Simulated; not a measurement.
# A workflow on C2H7Ga (SMILES [CH3][GaH][CH3])

Wanted: a series of 25 runs (PBE0/def2-SVP, UPBE0/def2-SVP, PBE/def2-SVP, UPBE/def2-SVP, B3LYP/def2-SVP, UB3LYP/def2-SVP) of C2H7Ga and its partners. 

The calculation is run with an electronic-structure code.

**1. The structure to begin with**

C2H7Ga: 10 atoms, total charge 0, spin state singlet. SMILES: `[CH3][GaH][CH3]`. The coordinates come from a PBE0-D4/def2-TZVP relaxation. The run starts from this shape.

Bond lengths: C1–Ga2 1.971 Å, Ga2–C3 1.971 Å, C1–H4 1.096 Å, C1–H5 1.091 Å, C1–H6 1.092 Å, Ga2–H7 1.579 Å, C3–H8 1.096 Å, C3–H9 1.091 Å, C3–H10 1.092 Å. Some angles: C1–Ga2–C3 120.1°, C1–Ga2–H7 120.0°, C3–Ga2–H7 119.9°, Ga2–C1–H4 109.0°, Ga2–C1–H5 112.5°, Ga2–C1–H6 111.5°, Ga2–C3–H8 109.0°, Ga2–C3–H9 112.5°, Ga2–C3–H10 111.5°, H4–C1–H5 107.5°.

**2. A structure relaxation at PBE0/def2-SVP (paw set gaussian, start density atoms) (run 1)**

Input file run.yaml:

```yaml
crystal:
  periodic: [false, false, false]
  atoms:
    - {symbol: C, position_ang: [-1.063400, 1.142800, -0.711800]}
    - {symbol: Ga, position_ang: [0.649000, 0.266100, -0.281300]}
    - {symbol: C, position_ang: [0.681500, -1.321500, 0.886900]}
    - {symbol: H, position_ang: [-1.533700, 0.614200, -1.548200]}
    - {symbol: H, position_ang: [-0.935400, 2.183800, -1.011500]}
    - {symbol: H, position_ang: [-1.759700, 1.095200, 0.128600]}
    - {symbol: H, position_ang: [1.997300, 0.836500, -0.872600]}
    - {symbol: H, position_ang: [0.687700, -0.994000, 1.932300]}
    - {symbol: H, position_ang: [1.569300, -1.935900, 0.730500]}
    - {symbol: H, position_ang: [-0.209600, -1.938300, 0.750100]}
basis:
  gaussian: {orbitals: def2-SVP}
relax: {}
hamiltonian: {xc: {name: PBE0}}
```

Started as:

```
$ dft run run.yaml --threads 1 --pin off --max-ram 3480MiB --events-out events.jsonl --progress --plain --runs-dir runs
```

The log of the run:

```text
Warning: RAYON_NUM_THREADS=1 ignored (pool sized by the plan → 1); use --threads N
The last accepted step is kept in runs//last_step.txt (removed where the run ends without a failure and the disk answers)
[... 175 lines left out ...]
Total energy: -54548.15614353 eV, -2004.6077642067 hartree
[... 10 lines left out ...]
Dipole moment:    -0.112974    -0.047819     0.049594 e Å
```

It took 83 s on 1 thread of AMD EPYC 7B13 (Zen 3), shared host; peak memory 0.21 GiB.

Steps, from the record of the run:

| step | energy from the first frame kept (eV) | largest force (eV/Å) |
| --- | --- | --- |
| 1 | 0.0000 | 0.3124 |
| 3 | -0.0085 | 0.0556 |
| 5 | -0.0093 | 0.0491 |
| 7 | -0.0102 | 0.0622 |
| 9 | -0.0101 | 0.1663 |
| 11 | -0.0119 | 0.0410 |
| 13 | -0.0126 | 0.0544 |
| 15 | -0.0131 | 0.0326 |
| 17 | -0.0134 | 0.0267 |
| 19 | -0.0136 | 0.0239 |
| 21 | -0.0138 | 0.0099 |
| 23 | -0.0138 | 0.0088 |
| 25 | -0.0138 | 0.0399 |
| 26 | -0.0138 | 0.0006 |

After the run. Bond lengths: C1–Ga2 1.971 Å, Ga2–C3 1.971 Å, C1–H4 1.103 Å, C1–H5 1.103 Å, C1–H6 1.100 Å, Ga2–H7 1.582 Å, C3–H8 1.103 Å, C3–H9 1.103 Å, C3–H10 1.100 Å. Some angles: C1–Ga2–C3 123.1°, C1–Ga2–H7 118.4°, C3–Ga2–H7 118.4°, Ga2–C1–H4 109.9°, Ga2–C1–H5 110.2°, Ga2–C1–H6 113.1°, Ga2–C3–H8 109.9°, Ga2–C3–H9 110.2°, Ga2–C3–H10 113.1°, H4–C1–H5 106.4°.

**3. The doublet cation: a geometry optimisation at UPBE0/def2-SVP (paw set gaussian, start density atoms) (run 2)**

Input file molecule.yaml:

```yaml
basis:
  gaussian:
    orbitals: def2-SVP
crystal:
  periodic: [false, false, false]
  atoms:
    - {symbol: C, position_ang: [-1.063400, 1.142800, -0.711800]}
    - {symbol: Ga, position_ang: [0.649000, 0.266100, -0.281300]}
    - {symbol: C, position_ang: [0.681500, -1.321500, 0.886900]}
    - {symbol: H, position_ang: [-1.533700, 0.614200, -1.548200]}
    - {symbol: H, position_ang: [-0.935400, 2.183800, -1.011500]}
    - {symbol: H, position_ang: [-1.759700, 1.095200, 0.128600]}
    - {symbol: H, position_ang: [1.997300, 0.836500, -0.872600]}
    - {symbol: H, position_ang: [0.687700, -0.994000, 1.932300]}
    - {symbol: H, position_ang: [1.569300, -1.935900, 0.730500]}
    - {symbol: H, position_ang: [-0.209600, -1.938300, 0.750100]}
relax: {}
hamiltonian:
  xc: {name: PBE0}
magnetization:
  spin_polarized: true
  initial_magnetization: 1
total_charge: 1
```

Started as:

```
$ dft run molecule.yaml --threads 1 --pin off --max-ram 3480MiB --events-out events.jsonl --progress --plain --runs-dir runs
```

The log of the run, shortened:

```text
Warning: RAYON_NUM_THREADS=1 ignored (pool sized by the plan → 1); use --threads N
[... 1 set-up line as earlier in the session ...]
[... 258 lines left out ...]
Total energy: -54539.21653166 eV, -2004.2792395296 hartree
[... 10 lines left out ...]
Dipole moment:    -0.020442    -0.237009     0.140696 e Å
```

Run time: 3.3 min. Hardware: 1 thread of AMD EPYC 7B13 (Zen 3), shared host; peak memory 0.3 GiB.

The path in brief:

| step | energy from the first frame kept (eV) | largest force (eV/Å) |
| --- | --- | --- |
| 1 | 0.0000 | 2.8209 |
| 3 | -0.7098 | 0.2255 |
| 5 | -0.7200 | 0.0296 |
| 7 | -0.7205 | 0.0409 |
| 9 | -0.7205 | 0.0178 |
| 11 | -0.7201 | 0.1261 |
| 13 | -0.7216 | 0.0954 |
| 15 | -0.7242 | 0.2246 |
| 17 | -0.7476 | 0.4382 |
| 19 | -0.7902 | 0.5170 |
| 21 | -0.8165 | 0.1958 |
| 23 | -0.8244 | 0.0428 |
| 25 | -0.8267 | 0.0747 |
| 27 | -0.8276 | 0.0215 |
| 29 | -0.8297 | 0.1395 |
| 31 | -0.8314 | 0.0398 |
| 33 | -0.8320 | 0.0567 |
| 35 | -0.8321 | 0.0392 |
| 37 | -0.8322 | 0.0064 |
| 39 | -0.8323 | 0.0041 |

After the run. Bond lengths: C1–Ga2 1.925 Å, Ga2–C3 2.325 Å, C1–H4 1.101 Å, C1–H5 1.102 Å, C1–H6 1.101 Å, Ga2–H7 1.544 Å, C3–H8 1.098 Å, C3–H9 1.098 Å, C3–H10 1.095 Å. Some angles: C1–Ga2–C3 103.4°, C1–Ga2–H7 158.0°, C3–Ga2–H7 98.6°, Ga2–C1–H4 110.0°, Ga2–C1–H5 107.9°, Ga2–C1–H6 110.0°, Ga2–C3–H8 95.5°, Ga2–C3–H9 95.9°, Ga2–C3–H10 103.4°, H4–C1–H5 109.7°.

Runs 3 to 16 aren't shown in full; the table further down has their settings and results.

**4. A single-point energy at B3LYP/def2-SVP (paw set gaussian, start density atoms) (run 17)**

Input file in.yaml:

```yaml
crystal:
  periodic: [false, false, false]
  atoms:
    - {symbol: C, position_ang: [-1.095313, 1.093904, -0.798892]}
    - {symbol: Ga, position_ang: [0.600449, 0.245514, -0.259757]}
    - {symbol: C, position_ang: [0.692859, -1.281059, 0.984064]}
    - {symbol: H, position_ang: [-1.225412, 1.012681, -1.891054]}
    - {symbol: H, position_ang: [-1.072147, 2.171738, -0.567997]}
    - {symbol: H, position_ang: [-1.975007, 0.649975, -0.310454]}
    - {symbol: H, position_ang: [1.950931, 0.816250, -0.853878]}
    - {symbol: H, position_ang: [1.290902, -1.008861, 1.869793]}
    - {symbol: H, position_ang: [1.211713, -2.129137, 0.507405]}
    - {symbol: H, position_ang: [-0.295975, -1.622106, 1.323768]}
basis:
  gaussian:
    orbitals: def2-SVP
hamiltonian:
  xc: {name: B3LYP}
```

Started as:

```
$ dft run in.yaml --threads 1 --pin off --max-ram 3480MiB --events-out events.jsonl --progress --plain --runs-dir runs
```

The log of the run:

```text
Warning: RAYON_NUM_THREADS=1 ignored (pool sized by the plan → 1); use --threads N
Functional definition: B3LYP
  name "B3LYP"
  parameter a0 = 0.2
  parameter ax = 0.72
  parameter ac = 0.81
  exchange = (1 - a0 - ax)*slater_x + ax*b88_x + a0*exact_x
  correlation = (1 - ac)*vwn_rpa_c + ac*lyp_c
1104 factors; their error is unknown
mean field evaluation 1: about -54548.2576 eV, gradient 6.9e1 eV
mean field evaluation 2: about -54540.6910 eV, gradient 8.5e1 eV
mean field evaluation 4: about -54559.1780 eV, gradient 2.5e0 eV
mean field evaluation 8: about -54559.3101 eV, gradient 3.6e-2 eV
mean field -54559.31012109 eV, -2005.0176653213 hartree, gradient 1.6e-5 eV, S^2 0.000000; 0 other end points of the search recorded, 0 dependent functions left out
reference -54559.31036111 eV, -2005.0176741418 hartree; 25, 25 occupied and 70, 70 virtual orbitals, 1104 factors
Total energy: -54559.31036111 eV, -2005.0176741418 hartree
```

Wall time 1.8 s (1 thread of AMD EPYC 7B13 (Zen 3), shared host); peak memory 0.18 GiB.

Runs 18 to 24 aren't shown in full; the table further down has their settings and results.

**5. CH4Ga: the energy at UB3LYP/def2-SVP (paw set gaussian, start density atoms) (run 25)**

Input file run.yaml:

```yaml
crystal:
  periodic: [false, false, false]
  atoms:
    - {symbol: C, position_ang: [-1.078695, 1.152473, -0.680911]}
    - {symbol: Ga, position_ang: [0.698179, 0.476011, -0.090227]}
    - {symbol: H, position_ang: [-1.362165, 0.633707, -1.612284]}
    - {symbol: H, position_ang: [-0.990792, 2.227885, -0.909990]}
    - {symbol: H, position_ang: [-1.870315, 1.006796, 0.066280]}
    - {symbol: H, position_ang: [1.957887, 0.641728, -1.069669]}
basis:
  gaussian:
    orbitals: def2-SVP
magnetization:
  spin_polarized: true
  initial_magnetization: 1
hamiltonian:
  xc: {name: B3LYP}
```

Started as:

```
$ dft run run.yaml --threads 1 --pin off --max-ram 3480MiB --events-out events.jsonl --progress --plain --runs-dir runs
```

The log of the run, shortened:

```text
Warning: RAYON_NUM_THREADS=1 ignored (pool sized by the plan → 1); use --threads N
[... 7 set-up lines as earlier in the session ...]
677 factors; integrals over basis functions are off by at most 1.1e-3 eV
mean field evaluation 1: about -53466.2972 eV, gradient 3.7e1 eV
mean field evaluation 2: about -53457.8916 eV, gradient 5.0e1 eV
mean field evaluation 4: about -53472.7658 eV, gradient 9.1e-1 eV
mean field evaluation 8: about -53472.8044 eV, gradient 3.1e-2 eV
mean field evaluation 16: about -53472.8044 eV, gradient 7.9e-5 eV
mean field -53472.80444301 eV, -1965.0893181120 hartree, gradient 7.9e-5 eV, S^2 0.751752; 0 other end points of the search recorded, 0 dependent functions left out
reference -53472.80465035 eV, -1965.0893257315 hartree; 21, 20 occupied and 45, 46 virtual orbitals, 677 factors
Total energy: -53472.80465035 eV, -1965.0893257315 hartree
```

Wall time 2 s (1 thread of AMD EPYC 7B13 (Zen 3), shared host); peak memory 0.16 GiB.

**6. The series**

| run | level | broken bond | task | partner | energy (Eh) | wall time |
| --- | --- | --- | --- | --- | --- | --- |
| 1 | PBE0/def2-SVP (paw set gaussian, start density atoms) | – | optimise | base | -2004.607764 | 83 s |
| 2 | UPBE0/def2-SVP (paw set gaussian, start density atoms) | – | optimise | cation | -2004.279240 | 3.3 min |
| 3 | UPBE0/def2-SVP (paw set gaussian, start density atoms) | – | optimise | anion | -2004.596220 | 74 s |
| 4 | UPBE0/def2-SVP (paw set gaussian, start density atoms) | (6, 1) | optimise | fragment | -2003.944208 | 1.7 min |
| 5 | UPBE0/def2-SVP (paw set gaussian, start density atoms) | (7, 2) | optimise | fragment | -2003.977903 | 91 s |
| 6 | UPBE0/def2-SVP (paw set gaussian, start density atoms) | (3, 2) | optimise | fragment | -39.753246 | 1.9 s |
| 7 | UPBE0/def2-SVP (paw set gaussian, start density atoms) | (3, 2) | optimise | fragment | -1964.730266 | 25 s |
| 8 | PBE/def2-SVP (paw set gaussian, start density atoms) | – | energy | base | -2004.543710 | 1.6 s |
| 9 | UPBE/def2-SVP (paw set gaussian, start density atoms) | – | energy | cation | -2004.218859 | 2.6 s |
| 10 | UPBE/def2-SVP (paw set gaussian, start density atoms) | – | energy | anion | -2004.531847 | 2.8 s |
| 11 | UPBE/def2-SVP (paw set gaussian, start density atoms) | (6, 1) | energy | fragment | -0.498629 | 0.08 s |
| 12 | UPBE/def2-SVP (paw set gaussian, start density atoms) | (6, 1) | energy | fragment | -2003.881250 | 2.5 s |
| 13 | UPBE/def2-SVP (paw set gaussian, start density atoms) | (7, 2) | energy | fragment | -0.498629 | 0.08 s |
| 14 | UPBE/def2-SVP (paw set gaussian, start density atoms) | (7, 2) | energy | fragment | -2003.917833 | 2.5 s |
| 15 | UPBE/def2-SVP (paw set gaussian, start density atoms) | (3, 2) | energy | fragment | -39.740205 | 0.32 s |
| 16 | UPBE/def2-SVP (paw set gaussian, start density atoms) | (3, 2) | energy | fragment | -1964.678733 | 1.3 s |
| 17 | B3LYP/def2-SVP (paw set gaussian, start density atoms) | – | energy | base | -2005.017674 | 1.8 s |
| 18 | UB3LYP/def2-SVP (paw set gaussian, start density atoms) | – | energy | cation | -2004.690020 | 4.8 s |
| 19 | UB3LYP/def2-SVP (paw set gaussian, start density atoms) | – | energy | anion | -2005.006795 | 4.2 s |
| 20 | UB3LYP/def2-SVP (paw set gaussian, start density atoms) | (6, 1) | energy | fragment | -0.501259 | 0.08 s |
| 21 | UB3LYP/def2-SVP (paw set gaussian, start density atoms) | (6, 1) | energy | fragment | -2004.352081 | 3.9 s |
| 22 | UB3LYP/def2-SVP (paw set gaussian, start density atoms) | (7, 2) | energy | fragment | -0.501259 | 0.08 s |
| 23 | UB3LYP/def2-SVP (paw set gaussian, start density atoms) | (7, 2) | energy | fragment | -2004.384965 | 3.9 s |
| 24 | UB3LYP/def2-SVP (paw set gaussian, start density atoms) | (3, 2) | energy | fragment | -39.809409 | 0.32 s |
| 25 | UB3LYP/def2-SVP (paw set gaussian, start density atoms) | (3, 2) | energy | fragment | -1965.089326 | 2 s |

**7. What came out**

| quantity | value |
| --- | --- |
| CH4Ga, run 25: total energy | -1965.08933 Eh |
| CH4Ga, run 25: ⟨S²⟩ | 0.752 |
| adiabatic electron affinity (to the doublet anion, no zero-point term), PBE0/def2-SVP | -0.314 eV |
| adiabatic electron affinity (to the doublet anion, shapes relaxed at PBE0/def2-SVP, no zero-point term), PBE/def2-SVP | -0.323 eV |
| adiabatic electron affinity (to the doublet anion, shapes relaxed at PBE0/def2-SVP, no zero-point term), B3LYP/def2-SVP | -0.296 eV |
| dissociation energy of the H6–C1 bond into doublet H and doublet C2H6Ga (shapes relaxed at PBE0/def2-SVP, no zero-point term), PBE/def2-SVP | 4.458 eV |
| dissociation energy of the C3–Ga2 bond into doublet CH3 and doublet CH4Ga (shapes relaxed at PBE0/def2-SVP, no zero-point term), B3LYP/def2-SVP | 3.236 eV |
| dissociation energy of the H6–C1 bond into doublet H and doublet C2H6Ga (shapes relaxed at PBE0/def2-SVP, no zero-point term), B3LYP/def2-SVP | 4.472 eV |
| dissociation energy of the H7–Ga2 bond into doublet H and doublet C2H6Ga (shapes relaxed at PBE0/def2-SVP, no zero-point term), B3LYP/def2-SVP | 3.577 eV |
| adiabatic ionisation energy (to the doublet cation, shapes relaxed at PBE0/def2-SVP, no zero-point term), B3LYP/def2-SVP | 8.916 eV |

In words: At PBE0/def2-SVP: the adiabatic electron affinity (to the doublet anion, no zero-point term) is −0.31 eV (−30.3 kJ/mol). A negative value puts this state of the anion above the relaxed parent: the electron is not bound at this level, and such a value depends on the basis. At PBE/def2-SVP: the adiabatic electron affinity (to the doublet anion, shapes relaxed at PBE0/def2-SVP, no zero-point term) is −0.32 eV (−7.4 kcal/mol). At B3LYP/def2-SVP: the adiabatic electron affinity (to the doublet anion, shapes relaxed at PBE0/def2-SVP, no zero-point term) is −0.30 eV (−6.8 kcal/mol). At PBE/def2-SVP: the dissociation energy of the H6–C1 bond into doublet H and doublet C2H6Ga (shapes relaxed at PBE0/def2-SVP, no zero-point term) is 4.46 eV (103 kcal/mol). At B3LYP/def2-SVP: the dissociation energy of the C3–Ga2 bond into doublet CH3 and doublet CH4Ga (shapes relaxed at PBE0/def2-SVP, no zero-point term) is 3.24 eV (312 kJ/mol). Totals of different functionals can't be ranked against each other. All runs together took 10 min, the longest 3.3 min.
